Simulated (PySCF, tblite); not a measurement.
# C6H9BBrF: geometry, infrared bands and NMR shifts

What infrared bands and NMR shifts should C6H9BBrF (`C#CC(C)(C)CB(F)Br`) show?

Computed with tblite 0.8.0 and PySCF 2.14.0, with density-fitted response routines of our own, on a single molecule in the gas phase. Atoms are numbered from 0 throughout.

**1. The starting structure**

18 atoms, charge 0, multiplicity 1; geometry from: force field or distance geometry start.

Bonds of the start (Å): C0–C1 1.20, C1–C2 1.48, C2–C3 1.53, C2–C4 1.54, C2–C5 1.54, C5–B6 1.61, B6–F7 1.45, B6–Br8 2.01, C0–H9 1.07, C3–H10 1.11, C3–H11 1.12, C3–H12 1.13, C4–H13 1.11, C4–H14 1.12, C4–H15 1.11, C5–H16 1.12, C5–H17 1.11.

**2. Geometry optimisation with GFN2-xTB**

Job settings and geometry (Å):

```
{"job": {"kind": "relax", "xc": "GFN2-xTB", "basis": "xTB"}, "charge": 0, "multiplicity": 1}
C     -1.270300     1.343500     1.942600
C     -0.863500     0.753700     0.973900
C     -0.335400     0.013500    -0.189900
C     -0.507300    -1.490800     0.033600
C     -1.187600     0.423900    -1.408400
C      1.135100     0.389700    -0.460500
B      2.153900     0.031500     0.729000
F      2.042100     0.688800     2.019100
Br     3.624100    -1.303100     0.436300
H     -1.651400     1.869200     2.790200
H     -0.099500    -2.073000    -0.819100
H     -1.583300    -1.768100     0.161300
H      0.020100    -1.818800     0.973200
H     -2.256400     0.185300    -1.257400
H     -1.102900     1.526400    -1.604500
H     -0.845900    -0.113300    -2.312500
H      1.227800     1.485600    -0.645000
H      1.491500    -0.137500    -1.373500
```

The run is started by

```sh
$ OMP_NUM_THREADS=1 python probes_run.py task.json out
```

The driver reads the jobs from task.json and runs them one after another.

Output:

```text
step      E/eV     max force
  0    -747.83487    3.637
  1    -748.18340    2.241
  2    -748.18641    4.298
  3    -748.34285    2.223
  4    -748.36787    1.208
  5    -748.39959    0.414
  6    -748.41043    0.252
  7    -748.41381    0.161
  8    -748.41783    0.117
  9    -748.41908    0.107
 10    -748.42014    0.093
 11    -748.42081    0.064
 12    -748.42149    0.060
 13    -748.42197    0.068
 14    -748.42236    0.064
 15    -748.42271    0.047
 16    -748.42306    0.053
 17    -748.42342    0.054
 18    -748.42378    0.055
 19    -748.42410    0.048
 20    -748.42438    0.045
 21    -748.42459    0.041
 22    -748.42476    0.040
 23    -748.42492    0.029
 24    -748.42509    0.037
 25    -748.42526    0.031
 26    -748.42543    0.032
 27    -748.42560    0.030
 28    -748.42579    0.037
 29    -748.42597    0.039
 30    -748.42616    0.032
 31    -748.42633    0.031
 32    -748.42648    0.030
 33    -748.42659    0.027
 34    -748.42666    0.018
 35    -748.42672    0.021
 36    -748.42678    0.019
 37    -748.42685    0.025
 38    -748.42692    0.021
 39    -748.42697    0.022
 40    -748.42702    0.022
 41    -748.42709    0.023
 42    -748.42717    0.025
 43    -748.42722    0.015
 44    -748.42725    0.015
 45    -748.42728    0.013
 46    -748.42732    0.019
 47    -748.42736    0.018
 48    -748.42739    0.013
 49    -748.42742    0.014
 50    -748.42744    0.014
 51    -748.42748    0.025
 52    -748.42756    0.037
 53    -748.42767    0.039
 54    -748.42777    0.030
 55    -748.42786    0.026
 56    -748.42796    0.033
 57    -748.42808    0.035
 58    -748.42820    0.028
 59    -748.42826    0.014
 60    -748.42828    0.009
```

Along the way: (not every step is listed)

| step | energy from step 0 (eV) | largest force (eV/Å) |
| --- | --- | --- |
| 0 | 0.0000 | 3.6368 |
| 1 | -0.3485 | 2.2411 |
| 2 | -0.3515 | 4.2984 |
| 3 | -0.5080 | 2.2231 |
| 4 | -0.5330 | 1.2079 |
| 5 | -0.5647 | 0.4137 |
| 6 | -0.5756 | 0.2523 |
| 7 | -0.5789 | 0.1613 |
| 8 | -0.5830 | 0.1173 |
| 12 | -0.5866 | 0.0598 |
| 16 | -0.5882 | 0.0530 |
| 20 | -0.5895 | 0.0448 |
| 24 | -0.5902 | 0.0371 |
| 28 | -0.5909 | 0.0370 |
| 32 | -0.5916 | 0.0296 |
| 36 | -0.5919 | 0.0188 |
| 40 | -0.5921 | 0.0220 |
| 44 | -0.5924 | 0.0149 |
| 48 | -0.5925 | 0.0127 |
| 52 | -0.5927 | 0.0368 |
| 55 | -0.5930 | 0.0265 |
| 56 | -0.5931 | 0.0331 |
| 57 | -0.5932 | 0.0355 |
| 58 | -0.5933 | 0.0283 |
| 59 | -0.5934 | 0.0145 |
| 60 | -0.5934 | 0.0090 |

Distances of close pairs at the start and the end, largest changes first:

| bond | before (Å) | after (Å) | change (Å) |
| --- | --- | --- | --- |
| B6–F7 | 1.452 | 1.315 | -0.138 |
| B6–Br8 | 2.007 | 1.883 | -0.124 |
| C3–H12 | 1.126 | 1.089 | -0.037 |
| C4–H14 | 1.123 | 1.088 | -0.035 |
| C3–H11 | 1.118 | 1.088 | -0.030 |
| C5–B6 | 1.607 | 1.581 | -0.026 |
| C3–H10 | 1.110 | 1.089 | -0.022 |
| C1–C2 | 1.477 | 1.456 | -0.021 |

The next job starts from the end point, and lists it.

**3. Harmonic vibrations with GFN2-xTB**

Job settings and geometry (Å):

```
{"job": {"kind": "ir", "xc": "GFN2-xTB", "basis": "xTB"}, "charge": 0, "multiplicity": 1}
C     -1.226678     1.341154     1.923231
C     -0.839445     0.738890     0.964993
C     -0.348048     0.021419    -0.202916
C     -0.462547    -1.488460     0.042650
C     -1.190045     0.413186    -1.421993
C      1.136657     0.420053    -0.449331
B      2.106617     0.012863     0.730373
F      2.066211     0.615586     1.897853
Br     3.397962    -1.347497     0.569081
H     -1.570147     1.865193     2.764358
H     -0.044966    -2.041074    -0.797042
H     -1.506854    -1.770742     0.159790
H      0.068124    -1.777098     0.948907
H     -2.235260     0.166625    -1.248497
H     -1.117844     1.481606    -1.612964
H     -0.846815    -0.124411    -2.303459
H      1.157572     1.507266    -0.579864
H      1.446747    -0.028240    -1.396827
```

Output:

```text
mode    cm-1     km/mol
  1      11.3      0.62
  2      47.2      1.11
  3      95.0      0.55
  4     147.7      1.28
  5     158.7      0.36
  6     205.9      0.26
  7     220.2      0.93
  8     241.1      0.63
  9     286.8      4.98
 10     326.4     11.07
 11     346.6      2.78
 12     368.4      0.64
 13     424.5     37.54
 14     475.0      3.19
 15     506.1     12.17
 16     621.7     61.41
 17     672.1     16.00
 18     674.1      6.40
 19     740.9      5.03
 20     852.0      4.52
 21     918.7     43.29
 22     961.5      6.52
 23     977.4    133.78
 24     983.2     17.68
 25    1019.7     11.27
 26    1092.1     21.89
 27    1166.5     17.80
 28    1195.4     72.61
 29    1259.5     52.14
 30    1271.4    301.13
 31    1301.2     18.96
 32    1403.9      3.93
 33    1418.7      1.48
 34    1467.0      5.60
 35    1485.0      3.02
 36    1492.2      2.64
 37    1494.5      5.34
 38    1506.7      7.76
 39    2291.1      4.04
 40    2950.2     14.54
 41    2974.1     36.07
 42    3019.9     40.22
 43    3026.6     19.25
 44    3031.7     61.51
 45    3035.2      6.03
 46    3039.5     41.35
 47    3042.7     22.93
 48    3398.1      3.65
```

The strongest bands and the atoms that carry them (share of the mass-weighted mode):

| cm⁻¹ | km/mol | atoms |
| --- | --- | --- |
| 622 | 61.4 | B6 37 %, C5 28 % |
| 919 | 43.3 | C2 16 %, B6 13 %, C5 12 %, H13 11 % |
| 977 | 133.8 | B6 33 %, C5 21 %, H17 12 % |
| 1195 | 72.6 | C2 48 % |
| 1260 | 52.1 | C2 37 %, H16 32 % |
| 1271 | 301.1 | B6 66 %, F7 22 % |
| 3032 | 61.5 | H15 75 %, H10 11 % |
| 3040 | 41.4 | H11 57 %, H14 25 % |

**4. Nuclear shieldings: PBE0/pcSseg-1**

Settings changed since step 3:

```diff
@@ -1,2 +1,2 @@
-{"job": {"kind": "ir", "xc": "GFN2-xTB", "basis": "xTB"}, "charge": 0, "multiplicity": 1}
+{"job": {"kind": "nmr", "xc": "PBE0", "basis": "pcSseg-1"}, "charge": 0, "multiplicity": 1}
 C     -1.226678     1.341154     1.923231
```

Method: GIAO PBE0/pcSseg-1 NMR shielding, non-relativistic, gas phase.

Output:

```text
coarse grid: 71144 points
cycle   1  E = -2931.8232662144  dE = -1.238e-01  |g| = 9.105e-01  |ddm| = 3.971e+00
cycle   2  E = -2931.7946888566  dE =  2.858e-02  |g| = 8.613e-01  |ddm| = 1.099e+00
cycle   3  E = -2931.9040086936  dE = -1.093e-01  |g| = 2.386e-01  |ddm| = 6.731e-01
cycle   4  E = -2931.9117190669  dE = -7.710e-03  |g| = 5.539e-02  |ddm| = 1.619e-01
cycle   5  E = -2931.9122686612  dE = -5.496e-04  |g| = 1.421e-02  |ddm| = 5.077e-02
cycle   6  E = -2931.9123019769  dE = -3.332e-05  |g| = 8.311e-03  |ddm| = 1.667e-02
cycle   7  E = -2931.9123186041  dE = -1.663e-05  |g| = 1.193e-03  |ddm| = 6.029e-03
cycle   8  E = -2931.9123188903  dE = -2.862e-07  |g| = 3.857e-04  |ddm| = 1.389e-03
final grid: 151488 points
cycle   9  E = -2931.9123369990  dE = -4.730e-08  |g| = 4.540e-04  |ddm| = 3.070e-03
cycle  10  E = -2931.9123369647  dE =  3.434e-08  |g| = 5.927e-04  |ddm| = 1.135e-03
cycle  11  E = -2931.9123370471  dE = -8.243e-08  |g| = 1.294e-04  |ddm| = 6.106e-04
cycle  12  E = -2931.9123370513  dE = -4.112e-09  |g| = 1.505e-05  |ddm| = 1.014e-04
cycle  13  E = -2931.9123370513  dE = -5.457e-11  |g| = 4.479e-06  |ddm| = 2.108e-05
converged SCF energy = -2931.9123370513

GIAO shielding tensors (ppm)
atom      isotropic    diamagn.    paramagn.     s11        s22        s33       span
  0 C      109.539     258.923    -149.384     42.480     46.260    239.876    197.397
  1 C       91.915     266.933    -175.018    -13.120    -11.245    300.109    313.230
  2 C      155.705     235.844     -80.140    149.642    154.710    162.762     13.121
  3 C      153.802     247.064     -93.263    139.669    142.235    179.502     39.833
  4 C      150.990     245.382     -94.391    132.558    135.723    184.690     52.132
  5 C      143.605     252.402    -108.797    125.571    139.508    165.735     40.164
  6 B       48.764     189.283    -140.519      0.988     67.522     77.782     76.794
  7 F      157.520     466.375    -308.855     -8.181     80.197    400.543    408.724
  8 Br    2226.844    3124.425    -897.581   1613.185   2381.447   2685.901   1072.715
  9 H       29.988      34.943      -4.955     24.574     25.150     40.242     15.668
 10 H       30.480      30.910      -0.429     26.906     28.947     35.588      8.682
 11 H       30.229      29.948       0.282     26.492     28.004     36.192      9.701
 12 H       30.250      30.078       0.172     26.180     30.229     34.341      8.161
 13 H       30.212      29.399       0.813     26.593     27.616     36.426      9.833
 14 H       30.196      29.470       0.727     26.671     27.871     36.047      9.376
 15 H       30.606      30.212       0.393     26.675     28.655     36.488      9.813
 16 H       29.954      30.730      -0.776     26.689     29.287     33.885      7.196
 17 H       30.105      32.109      -2.004     25.747     30.640     33.929      8.182
```

It took 66 s on 1 thread of Arm Neoverse V1, shared host; peak memory 1.1 GiB.

Shifts follow as δ = σ(reference) − σ, with reference shieldings (ppm) from runs at the same level and on the same kind of geometry: 1H TMS 31.72, 13C TMS 186.9, 19F CFCl3 170.9, 11B BF3·OEt2 100.1, 79Br HBr 2622. The references are single molecules in the gas phase, so shifts against H2O, NH3, PH3, H3PO4 or CFCl3 are not on the usual liquid scales and can be off by tens of ppm. Atoms listed in one row are averaged.

| atoms | environment | σ (ppm) | δ (ppm) | δ scaled to CDCl3 |
| --- | --- | --- | --- | --- |
| C1 | alkyne carbon | 91.9 | 95.0 | 90.8 |
| C0 | terminal alkyne carbon | 109.5 | 77.4 | 73.6 |
| C5 | sp3 CH2 bonded to B | 143.6 | 43.3 | 40.4 |
| C3, C4 | methyl carbon | 152.4 | 34.5 | 31.8 |
| C2 | propargylic quaternary sp3 carbon | 155.7 | 31.2 | 28.6 |
| H9 | hydrogen on a terminal alkyne carbon | 29.99 | 1.73 | 1.73 |
| H16, H17 | hydrogen on an sp3 CH2 bonded to B | 30.03 | 1.69 | 1.70 |
| H10, H11, H12, H13, H14, H15 | hydrogen on a methyl carbon | 30.33 | 1.39 | 1.41 |
| B6 | boron bonded to C, Br, F | 48.8 | 51.3 | – |
| F7 | fluorine bonded to B | 157.5 | 13.4 | – |
| Br8 | bromine bonded to B | 2227 | 395 | – |

The scaled column applies a straight-line fit of computed shieldings to shifts measured in CDCl3, with any fitted terms for Cl, Br or S neighbours, and one for carbons that bear F (root-mean-square error 0.16 ppm for H, 1.9 ppm for C).

The run also stored atomic charges by several schemes (e):

| atoms | Mulliken | IAO | Hirshfeld | ESP fit |
| --- | --- | --- | --- | --- |
| C0 | -0.43 | -0.25 | -0.12 | -0.42 |
| C1 | 0.47 | -0.04 | -0.04 | -0.10 |
| C2 | -0.67 | 0.05 | 0.04 | 0.55 |
| C3, C4 | -0.13 | -0.41 | -0.11 | -0.62 |
| C5 | -0.30 | -0.42 | -0.15 | -0.24 |
| B6 | 0.65 | 0.40 | 0.23 | 0.31 |
| F7 | -0.25 | -0.28 | -0.12 | -0.19 |
| Br8 | -0.24 | -0.03 | -0.06 | -0.12 |

Mayer bond orders: C0–C1 2.54, C1–C2 0.84, C2–C3 1.03, C2–C4 1.04, C2–C5 1.01, C5–B6 0.98, B6–F7 1.17, B6–Br8 1.08.

Orbitals, density, ELF and potential are computed afterwards from the orbital file.

Frontier orbitals at PBE0/pcSseg-1, with the share of their density that lies nearest to each atom:

| orbital | energy (eV) | lies on |
| --- | --- | --- |
| HOMO | -7.82 | C0, C1 about 38 % each |
| LUMO | -0.80 | B6 53 %; Br8 14 %; F7 11 % |

ELF in a plane through or near 6 of the atoms.

Ten even steps from '0' (0.00) to '9' (1.00):
```
0000000000000000000000000000
0000000000000000000000000000
0000000000000002300000000000
0000000000000079981000000000
0000000000001399992000000000
0000000000003575763100000000
0000002566303771475300000000
0000004788602753775200000000
0002200256300574630000000000
0036775431221466501563000000
0158722584423623759999200000
0147466262000244459999200000
0024777872000000252221000000
0002578761000000273000000000
0000022200000000000000000000
0000000000000000000000000000
0000000000000000000000000000
0000000000000000000000000000
0000000000000000000000000000
0000000000000000000000000000
```
The map spans 12.4 Å across and 12.3 Å up, centred on the molecule. Atoms in the plane (x, y in Å): C0 (0.8, 2.5), C1 (0.6, 1.3), C2 (0.4, -0.1), Br8 (-3.6, -0.8), H9 (0.9, 3.6), H13 (2.5, -0.6).

On the surface of density 0.002 e/bohr³ the electrostatic potential runs from -0.94 V near F7 to 1.33 V near H9.

**5. Results**

```
                                                               quantity                             value
                              strongest single infrared mode (GFN2-xTB)             1271 cm⁻¹, 301 km/mol
                                           zero-point energy (GFN2-xTB)                     85.3 kcal/mol
13C shifts against TMS (PBE0/pcSseg-1, means over atoms taken as alike)  95.0, 77.4, 43.3, 34.5, 31.2 ppm
 1H shifts against TMS (PBE0/pcSseg-1, means over atoms taken as alike)              1.73, 1.69, 1.39 ppm
                            11B shifts against BF3·OEt2 (PBE0/pcSseg-1)                          51.3 ppm
                               19F shifts against CFCl3 (PBE0/pcSseg-1)                          13.4 ppm
                                79Br shifts against HBr (PBE0/pcSseg-1)                           395 ppm
                                  surface potential, least and greatest                -0.94 V and 1.33 V
```

In words: Over 60 steps the energy fell by 0.593 eV; of the close pairs, B6–F7 changed most, 1.452 to 1.315 Å. All 48 modes are real, so the xTB geometry is a minimum. The strongest single mode, at 1271 cm⁻¹, moves mainly B6. GFN2-xTB is a fitted tight-binding method: band positions and strengths are rough. Its intensities can rank the bands wrongly. At PBE0/pcSseg-1: The widest tensor belongs to Br8: span 1073 ppm, with a paramagnetic part of -898 ppm. By nearest atom (PBE0/pcSseg-1), the HOMO sits on C0, C1 about 38 % each and the LUMO on B6 53 %; Br8 14 %. Spin-orbit coupling is left out, which matters for shieldings and couplings at and beside the heavy atoms.
